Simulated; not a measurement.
# As2S: what a guessed cell relaxes into

The task: take a trial cell of As2S to zero force and stress.

Program: an electronic-structure code. Level of theory: DFT PBE, scalar-relativistic, plane waves, PAW. These are calculated values, not measurements.

## Step 1: The starting structure

It takes space group Fm-3m (No. 225, cubic). The conventional cell has a = 6.495 Å, b = 6.495 Å, c = 6.495 Å, α = 90.00°, β = 90.00°, γ = 90.00°. As (site symmetry -43m) is surrounded by 4 S at 2.81 Å. Around S (site symmetry m-3m) lie 8 As at 2.81 Å.

Structure file:

```cif
data_structure
_symmetry_space_group_name_H-M 'Fm-3m'
_symmetry_Int_Tables_number 225
_cell_length_a 6.4949
_cell_length_b 6.4949
_cell_length_c 6.4949
_cell_angle_alpha 90.000
_cell_angle_beta 90.000
_cell_angle_gamma 90.000
_cell_volume 273.98
loop_
_atom_site_label
_atom_site_type_symbol
_atom_site_symmetry_multiplicity
_atom_site_Wyckoff_symbol
_atom_site_fract_x
_atom_site_fract_y
_atom_site_fract_z
_atom_site_occupancy
As1 As 8 c 0.25000 0.75000 0.75000 1
S1 S 4 a 0.00000 0.00000 0.00000 1
```

A structure generator made this guess: species swapped into a database cell of In2Pt (Fm-3m, No. 225), with As on the In sites and S on the Pt sites. Its size is a rough estimate.

## Step 2: The guess as it stands, on a coarse mesh

input.yaml

```yaml
crystal:
  lattice:
    - [0.0, 3.24747215, 3.24747215]
    - [3.24747215, 0.0, 3.24747215]
    - [3.24747215, 3.24747215, 0.0]
  atoms:
    - { symbol: As, position: [0.25, 0.25, 0.25] }
    - { symbol: As, position: [0.75, 0.75, 0.75] }
    - { symbol: S, position: [0.0, 0.0, 0.0] }
basis:
  ecutwfc: 420
kpoints:
  mp_grid: { grid: [4, 4, 4] }
hamiltonian:
  xc: pbe
scf:
  occupations: { method: gaussian, width: 0.1 }
  lower_state_search: "off"
output:
  forces: true
  stress: true
  eigenvalues: true
```

Started as:

```console
> dft run input.yaml --threads 1 --pin off --max-ram 2560MiB --backend cpu --events-out ev --progress --plain --runs-dir out
```

Output (excerpt; [...] marks lines left out):

```text
Warning: RAYON_NUM_THREADS=1 ignored (pool sized by the plan → 1); use --threads N
[...]
Pseudopotentials: kind: paw
Pseudopotential: As, paw, valence charge 15, recommended cutoff 420 eV (normal), As.paw
Pseudopotential: S, paw, valence charge 6, recommended cutoff 420 eV (normal), S.paw
Functional definition: PBE
[...]
Crystal: 3 atoms, lattice volume = 68.496 Å³
Basis set: ecut = 420 eV, 1363 PW (Γ), exchange–correlation on 64×64×64 points (8 copies of the dense FFT grid, shifted against one another)
Bands: 22, of which v1, the nominal top of the filled ones, is band 18 counted from 1 (17 counted from 0)
Symmetry: 48 space group operations
Space group: Fm-3m (ITA 225), of the structure as read, at distance tolerance 4.1e-5 Å
[...]
SCF iter   6: F=-10612.019765 eV  HF=-10612.019765 eV  |F-HF|=4.53e-8  |Δ(HF+E_count)|=   6.68e-6  Δρ=7.51e-6  dr2=1.89e-8  ethr=2.78e-10  ⟨swp⟩=3.4  Hψ=731  notcnv=0
[...]
SCF converged after 6 iterations
Free energy (F): -10612.019765 eV
[...]
E sigma→0 (E₀):  -10612.005245 eV
Entropy (-TS):   -0.029039 eV (-9.680 meV/atom)
Fermi energy:    8.131768 eV
[...]
--- Forces (eV/Å), atoms counted from 1 ---
  atom   1  As    -0.00000000     0.00000000     0.00000000
  atom   2  As     0.00000000     0.00000000     0.00000000
  atom   3  S     -0.00000000     0.00000000    -0.00000000
[...]
--- Stress (GPa, compression-positive) ---
       -5.217925       0.000000       0.000000
       -0.000000      -5.217925       0.000000
        0.000000       0.000000      -5.217925
  P = ⅓ Tr σ = -5.2179 GPa (-52.179 kbar)
--- Band table (eV; the first three rows and the last of 8) ---
[... band rows left out ...]
[...]
```

Wall time 0.37 s (1 thread of AMD EPYC 9R45 (Zen 5), shared host); peak memory 0.34 GiB.

Read-out: pressure -5.2 GPa, largest force 0.00 eV/Å, gap on this mesh none (metal). A guess like this is first relaxed loosely on the coarse mesh.

## Step 3: Rough relaxation on the coarse mesh

input.yaml, as its differences from that of step 2:

```diff
@@ -22 +22,6 @@
   eigenvalues: true
+relax:
+  adjacent_minimum: "off"
+  f_tol: 0.04
+  max_steps: 70
+  cell: { stress_tol: 0.4 }
```

Started as:

```console
> dft run input.yaml --threads 1 --pin off --max-ram 2560MiB --backend cpu --events-out ev --progress --plain --runs-dir out
```

Output:

```text
Warning: RAYON_NUM_THREADS=1 ignored (pool sized by the plan → 1); use --threads N
Engine: dft, x86_64-unknown-linux-gnu
[... 4 set-up lines as earlier in the session ...]
  parameter kappa = 0.804
  parameter beta = 0.06672455060314922
  exchange = pbe_x(kappa = kappa, mu = beta*pi^2/3)
  correlation = pbe_c(beta = beta)
Crystal: 3 atoms, lattice volume = 68.496 Å³
Basis set: ecut = 420 eV, 1363 PW (Γ), exchange–correlation on 64×64×64 points (8 copies of the dense FFT grid, shifted against one another)
Bands: 22, of which v1, the nominal top of the filled ones, is band 18 counted from 1 (17 counted from 0)
[... 2 set-up lines as earlier in the session ...]
k-points: 8 of 64
Non-local potential: As, projectors of the file, l = 0: 2, l = 1: 2, l = 2: 3, l = 3: 1
Non-local potential: S, projectors of the file, l = 0: 2, l = 1: 2, l = 2: 2
PAW form: soft (Blöchl's): semilocal exchange-correlation on the pseudo side does not see the compensation charge
PAW one-centre angular grid: As, 590 points (default); XC on 64 Gauss nodes
PAW one-centre angular grid: S, 110 points (default); XC on 64 Gauss nodes
Initial density: superposition of atomic densities (neutral atoms: chi_scale 0, normalization atom), corrected by the library's trained network
Initial wavefunctions: pseudopotential atomic-orbital guess
Functional: x = pbe(κ = 0.804, μ = 0.2195149727645171), c = pbe(β = 0.06672455060314922)
SCF iter   1: F=—  HF=-10612.030560 eV  |F-HF|=—  |Δ(HF+E_count)|=         —  Δρ=5.80e-3  dr2=4.86e-2  ethr=1.77e-3  ⟨swp⟩=5.4  Hψ=745  notcnv=0
preconditioner: auto → LDOS  [insulator: Δε(μ)=0.270 eV  Ē_g=7.782 eV  σ=0.100 eV  W_gap=0.61  n_scr=14 (ndim 8)  ℏωp=17.9 eV  f_vac=0.040  D(μ)=5.72/eV (n_scr^D=64)  ε∞_Penn≈6.3  β→1.0]
SCF iter   2: F=—  HF=-10612.020719 eV  |F-HF|=—  |Δ(HF+E_count)|=   9.84e-3  Δρ=2.13e-3  dr2=6.49e-3  ethr=1.35e-4  ⟨swp⟩=1.0  Hψ=240  notcnv=0
SCF iter   3: F=—  HF=-10612.020047 eV  |F-HF|=—  |Δ(HF+E_count)|=   6.72e-4  Δρ=8.08e-4  dr2=1.09e-3  ethr=1.80e-5  ⟨swp⟩=1.4  Hψ=200  notcnv=0
SCF iter   4: F=—  HF=-10612.019827 eV  |F-HF|=—  |Δ(HF+E_count)|=   2.20e-4  Δρ=1.77e-4  dr2=1.44e-5  ethr=3.03e-6  ⟨swp⟩=2.0  Hψ=321  notcnv=0
SCF iter   5: F=—  HF=-10612.019771 eV  |F-HF|=—  |Δ(HF+E_count)|=   5.53e-5  Δρ=6.69e-5  dr2=1.39e-6  ethr=3.99e-8  ⟨swp⟩=2.0  Hψ=321  notcnv=0
SCF iter   6: F=-10612.019765 eV  HF=-10612.019765 eV  |F-HF|=4.53e-8  |Δ(HF+E_count)|=   6.68e-6  Δρ=7.51e-6  dr2=1.89e-8  ethr=2.78e-10  ⟨swp⟩=3.4  Hψ=731  notcnv=0
SCF 1 converged in 6 iterations: F = -10612.019765 eV  dr2 = 1.89e-8
relax step   1: F+E_penalty+E_count = -10612.01976486 eV  Δ(F+E_penalty+E_count) = +0.000e0 eV  max|allowed force component| = 1.542e-18 eV/Å  Δτ_max = 0.0000 Å  P = -5.218 GPa  Ω = 68.496 Å³  (6 SCF iters, dr2 threshold 1.00e-7 eV, accepted)
Crystal: 3 atoms, lattice volume = 60.246 Å³
Basis set: ecut = 420 eV, 1243 PW (Γ), exchange–correlation on 64×64×64 points (8 copies of the dense FFT grid, shifted against one another)
Initial density: handed on by an earlier stage of this run
Initial wavefunctions: those handed on with the density
iter 1 solved again at ethr=5.46e-6 eV; its pass at ethr=3.10e-3 eV (dr2=1.97e-3 eV) is discarded
SCF iter   1: F=—  HF=-10612.135735 eV  |F-HF|=—  |Δ(HF+E_count)|=         —  Δρ=1.68e-3  dr2=1.96e-3  ethr=5.46e-6  ⟨swp⟩=1.9  Hψ=950  notcnv=0
preconditioner: auto → LDOS  [metal: Δε(μ)=0.069 eV  Ē_g=8.538 eV  σ=0.100 eV  W_gap=0.34  n_scr=14 (ndim 8)  ℏωp=19.1 eV  f_vac=0.021  D(μ)=5.30/eV (n_scr^D=58)  β→1.0]
SCF iter   2: F=—  HF=-10612.135730 eV  |F-HF|=—  |Δ(HF+E_count)|=   4.62e-6  Δρ=4.75e-4  dr2=1.41e-4  ethr=5.45e-6  ⟨swp⟩=2.1  Hψ=321  notcnv=0
SCF iter   3: F=—  HF=-10612.135827 eV  |F-HF|=—  |Δ(HF+E_count)|=   9.66e-5  Δρ=2.74e-4  dr2=7.97e-5  ethr=3.90e-7  ⟨swp⟩=2.0  Hψ=322  notcnv=0
SCF iter   4: F=—  HF=-10612.135734 eV  |F-HF|=—  |Δ(HF+E_count)|=   9.30e-5  Δρ=1.05e-4  dr2=8.08e-6  ethr=2.21e-7  ⟨swp⟩=2.0  Hψ=322  notcnv=0
SCF iter   5: F=-10612.135741 eV  HF=-10612.135741 eV  |F-HF|=3.17e-7  |Δ(HF+E_count)|=   6.93e-6  Δρ=1.52e-5  dr2=1.74e-7  ethr=8.33e-10  ⟨swp⟩=3.4  Hψ=708  notcnv=0
SCF 2 converged in 5 iterations: F = -10612.135741 eV  dr2 = 1.74e-7
relax step   2: F+E_penalty+E_count = -10612.13574123 eV  Δ(F+E_penalty+E_count) = -1.160e-1 eV  max|allowed force component| = 1.311e-17 eV/Å  Δτ_max = 0.0000 Å  P = +1.439 GPa  Ω = 60.246 Å³  energy of the carried Pulay correction = +8.693e-4 eV  (5 SCF iters, dr2 threshold 3.00e-7 eV, accepted)
Crystal: 3 atoms, lattice volume = 61.856 Å³
iter 1 solved again at ethr=3.06e-7 eV; its pass at ethr=3.10e-3 eV (dr2=1.10e-4 eV) is discarded
SCF iter   1: F=—  HF=-10612.141565 eV  |F-HF|=—  |Δ(HF+E_count)|=         —  Δρ=3.76e-4  dr2=1.11e-4  ethr=3.06e-7  ⟨swp⟩=2.0  Hψ=943  notcnv=0
preconditioner: auto → LDOS  [metal: Δε(μ)=0.043 eV  Ē_g=8.358 eV  σ=0.100 eV  W_gap=0.24  n_scr=14 (ndim 8)  ℏωp=18.9 eV  f_vac=0.023  D(μ)=5.73/eV (n_scr^D=64)  β→1.0]
SCF iter   2: F=—  HF=-10612.141579 eV  |F-HF|=—  |Δ(HF+E_count)|=   1.48e-5  Δρ=1.19e-4  dr2=1.49e-5  ethr=3.06e-7  ⟨swp⟩=2.1  Hψ=316  notcnv=0
SCF iter   3: F=—  HF=-10612.141583 eV  |F-HF|=—  |Δ(HF+E_count)|=   3.21e-6  Δρ=5.86e-5  dr2=2.96e-6  ethr=4.14e-8  ⟨swp⟩=2.0  Hψ=322  notcnv=0
SCF iter   4: F=—  HF=-10612.141577 eV  |F-HF|=—  |Δ(HF+E_count)|=   5.96e-6  Δρ=2.75e-5  dr2=8.80e-7  ethr=8.22e-9  ⟨swp⟩=2.0  Hψ=322  notcnv=0
SCF iter   5: F=-10612.141577 eV  HF=-10612.141577 eV  |F-HF|=7.81e-9  |Δ(HF+E_count)|=   1.16e-7  Δρ=5.13e-6  dr2=2.31e-8  ethr=8.33e-10  ⟨swp⟩=5.0  Hψ=724  notcnv=0
SCF 3 converged in 5 iterations: F = -10612.141577 eV  dr2 = 2.31e-8
relax step   3: F+E_penalty+E_count = -10612.14157673 eV  Δ(F+E_penalty+E_count) = -5.835e-3 eV  max|allowed force component| = 1.773e-17 eV/Å  Δτ_max = 0.0000 Å  P = -0.208 GPa  Ω = 61.856 Å³  energy of the carried Pulay correction = +6.910e-4 eV  (5 SCF iters, dr2 threshold 3.00e-7 eV, accepted)
Basis set: ecut = 420 eV, 1243 PW (Γ), exchange–correlation on 60×60×60 points (8 copies of the dense FFT grid, shifted against one another)
Initial wavefunctions: pseudopotential atomic-orbital guess (no wavefunctions were taken with the density)
iter 1 solved again at ethr=1.23e-9 eV; its pass at ethr=3.10e-3 eV (dr2=4.42e-7 eV) is discarded
SCF iter   1: F=—  HF=-10612.140933 eV  |F-HF|=—  |Δ(HF+E_count)|=         —  Δρ=4.52e-5  dr2=3.36e-7  ethr=1.23e-9  ⟨swp⟩=4.4  Hψ=1371  notcnv=0
preconditioner: auto → LDOS  [metal: Δε(μ)=0.044 eV  Ē_g=8.358 eV  σ=0.100 eV  W_gap=0.24  n_scr=14 (ndim 8)  ℏωp=18.9 eV  f_vac=0.026  D(μ)=5.73/eV (n_scr^D=64)  β→1.0]
SCF iter   2: F=—  HF=-10612.140898 eV  |F-HF|=—  |Δ(HF+E_count)|=   3.50e-5  Δρ=2.03e-5  dr2=2.45e-7  ethr=9.33e-10  ⟨swp⟩=2.1  Hψ=324  notcnv=0
SCF iter   3: F=—  HF=-10612.140897 eV  |F-HF|=—  |Δ(HF+E_count)|=   1.01e-6  Δρ=4.32e-6  dr2=7.30e-9  ethr=6.81e-10  ⟨swp⟩=2.0  Hψ=322  notcnv=0
SCF iter   4: F=-10612.140897 eV  HF=-10612.140897 eV  |F-HF|=3.38e-10  |Δ(HF+E_count)|=   1.39e-8  Δρ=9.82e-7  dr2=6.21e-10  ethr=5.33e-12  ⟨swp⟩=4.5  Hψ=673  notcnv=0
SCF 4 converged in 4 iterations: F = -10612.140897 eV  dr2 = 6.21e-10
relax step   4: F+E_penalty+E_count = -10612.14089712 eV  Δ(F+E_penalty+E_count) = +6.796e-4 eV  max|allowed force component| = 1.272e-17 eV/Å  Δτ_max = 0.0000 Å  P = -0.209 GPa  Ω = 61.856 Å³  stress off target by 2.09e-1 GPa  SCF on the basis re-selected at this cell (its energy is not comparable with the rows above)  (4 SCF iters)
basis re-selected at this cell: Δ(F+E_penalty+E_count) = +6.796e-4 eV, ΔP = -0.001 GPa vs the last step (what re-selecting the basis moved, of the pressure what is left beyond the Pulay correction that the steps carried, after the strain that the cell walked since its last selection, with what the two solves' SCF thresholds leave and, on support functions, any second-order correction that the steps lacked; it is no measure of the basis error at this ecutwfc). The dense FFT grid was sized anew with the basis: this SCF ran on 30×30×30 points, the steps before it on 32×32×32, so part of this shift can come from that change (see relax.cell in the input reference). This SCF's stress stands 2.09e-1 GPa from its target on what of the cell is left free (relax.cell.stress_tol is 4.00e-1 GPa) and its largest allowed force component is 1.27e-17 eV/Å (relax.f_tol is 4.00e-2 eV/Å): within both
SCF converged after 4 iterations
Free energy (F): -10612.140897 eV
Harris-Foulkes:  -10612.140897 eV  (|F-HF|=3.38e-10)
Internal energy: -10612.112241 eV  (E = F + TS)
E sigma→0 (E₀):  -10612.126569 eV
Entropy (-TS):   -0.028656 eV (-9.552 meV/atom)
Fermi energy:    9.530057 eV
--- Per-component energies (eV) ---
  E_band       = -481.163887
  E_kinetic    = 307.541810
  E_local      = -3576.648890  (includes V_loc(G=0)·N_el)
  E_nonlocal   = -1312.851850
  E_hartree    = 1940.615428
  E_xc         = -253.938474
  E_vxc        = -243.696321  (∫ρ·V_xc dr)
  E_paw        = -4267.881721  (= ΣΔE_a)
  E_vpaw       = 463.261109  (= ΣTr[D̂ρ^β])
  E_aug_tail   = 0.000021  (compensation charges beyond the density's cutoff)
  E_ewald      = -3448.948566
  E_smearing   = -0.028656  (= −TS)
  E_closure    = 0.000000  (closes the sum)
  Σ components = -10612.140897   (vs F -10612.140897, Δ=0.00e0)
--- Forces (eV/Å), atoms counted from 1 ---
  atom   1  As    -0.00000000     0.00000000    -0.00000000
  atom   2  As     0.00000000    -0.00000000     0.00000000
  atom   3  S     -0.00000000     0.00000000    -0.00000000
  max |Σ_I F_I| component: 3.47e-18 eV/Å
--- Stress (GPa, compression-positive) ---
       -0.208837       0.000000      -0.000000
       -0.000000      -0.208837       0.000000
       -0.000000       0.000000      -0.208837
  P = ⅓ Tr σ = -0.2088 GPa (-2.088 kbar)
--- Band table (eV; the first three rows and the last of 8) ---
  k-point 0: bands = ["-26.6102", "-26.6102", "-26.6011", "-26.6011", "-26.6011", "-26.5896", "-26.5896", "-26.5896", "-26.5787", "-26.5787", "-6.1827", "0.7829", "1.4457", "5.4753", "5.4753", "5.4753", "6.8743", "6.8743", "6.8743", "11.9794", "11.9794", "11.9794"]
  k-point 1: bands = ["-26.6056", "-26.6056", "-26.5994", "-26.5993", "-26.5993", "-26.5912", "-26.5911", "-26.5911", "-26.5833", "-26.5833", "-5.6903", "-0.4438", "0.6033", "4.8601", "4.8601", "5.7719", "7.6547", "7.6547", "9.5143", "11.3463", "11.3463", "11.4973"]
  k-point 2: bands = ["-26.5959", "-26.5954", "-26.5954", "-26.5948", "-26.5948", "-26.5947", "-26.5945", "-26.5945", "-26.5944", "-26.5944", "-4.9078", "-1.9987", "0.1638", "4.5226", "4.5226", "6.8405", "7.8435", "7.8435", "10.7097", "11.3076", "11.9776", "11.9776"]
  k-point 7: bands = ["-26.6031", "-26.6031", "-26.5990", "-26.5982", "-26.5949", "-26.5949", "-26.5920", "-26.5917", "-26.5859", "-26.5859", "-4.2951", "-1.5734", "-1.5734", "2.9477", "6.0057", "6.0057", "7.7232", "9.6430", "11.6849", "11.6849", "12.0489", "12.7568"]
--- Relaxed structure (3 steps of the walk, 3 accepted, 1 SCFs on fresh bases) ---
  F+E_penalty+E_count = -10612.14089712 eV   max|allowed force component| = 1.272e-17 eV/Å   (the final SCF, on the basis selected at the relaxed cell)
  cell:  # Å, volume = 61.8563 Å³
    - [-1.948979802582563e-33, 3.138952126866004, 3.1389521268660046]
    - [3.1389521268660046, -2.3566095652142116e-34, 3.1389521268660046]
    - [3.1389521268660046, 3.138952126866004, -3.7514676592193775e-33]
  atoms:
    - { symbol: As, position: [0.25, 0.25, 0.25] }
    - { symbol: As, position: [0.75, 0.7499999999999998, 0.7500000000000001] }
    - { symbol: S, position: [8.967138158482534e-35, -1.2407556333957262e-34, -1.4098039785929337e-35] }
```

It took 1.3 s on 1 thread of AMD EPYC 9R45 (Zen 5), shared host; peak memory 0.39 GiB.

The steps of the relaxation:

```csv
step,E - E(step 1) (eV/cell),largest force component (eV/Å),pressure (GPa),volume (Å³)
1,0.0000,0.0000,-5.22,68.50
2,-0.1160,0.0000,1.44,60.25
3,-0.1218,0.0000,-0.21,61.86
4,-0.1211,0.0000,-0.21,61.86
```

Step 1 is the start. Step 4 repeats the geometry before it on a plane-wave basis chosen anew for that cell, so its energy need not be comparable with the rows above.

Lengths and angles in the start's conventional setting:

|  | before | after | change |
| --- | --- | --- | --- |
| a (Å) | 6.495 | 6.278 | -3.3 % |
| b (Å) | 6.495 | 6.278 | -3.3 % |
| c (Å) | 6.495 | 6.278 | -3.3 % |
| volume (Å³/atom) | 22.83 | 20.62 | -9.7 % |
| shortest distance (Å) | 2.812 | 2.718 | -3.3 % |
| space group (0.01 Å) | Fm-3m | Fm-3m | same |

The run keeps the 48 symmetry operations of the start, so it could not have lowered the symmetry.

(Continued in part 2 of 3.)
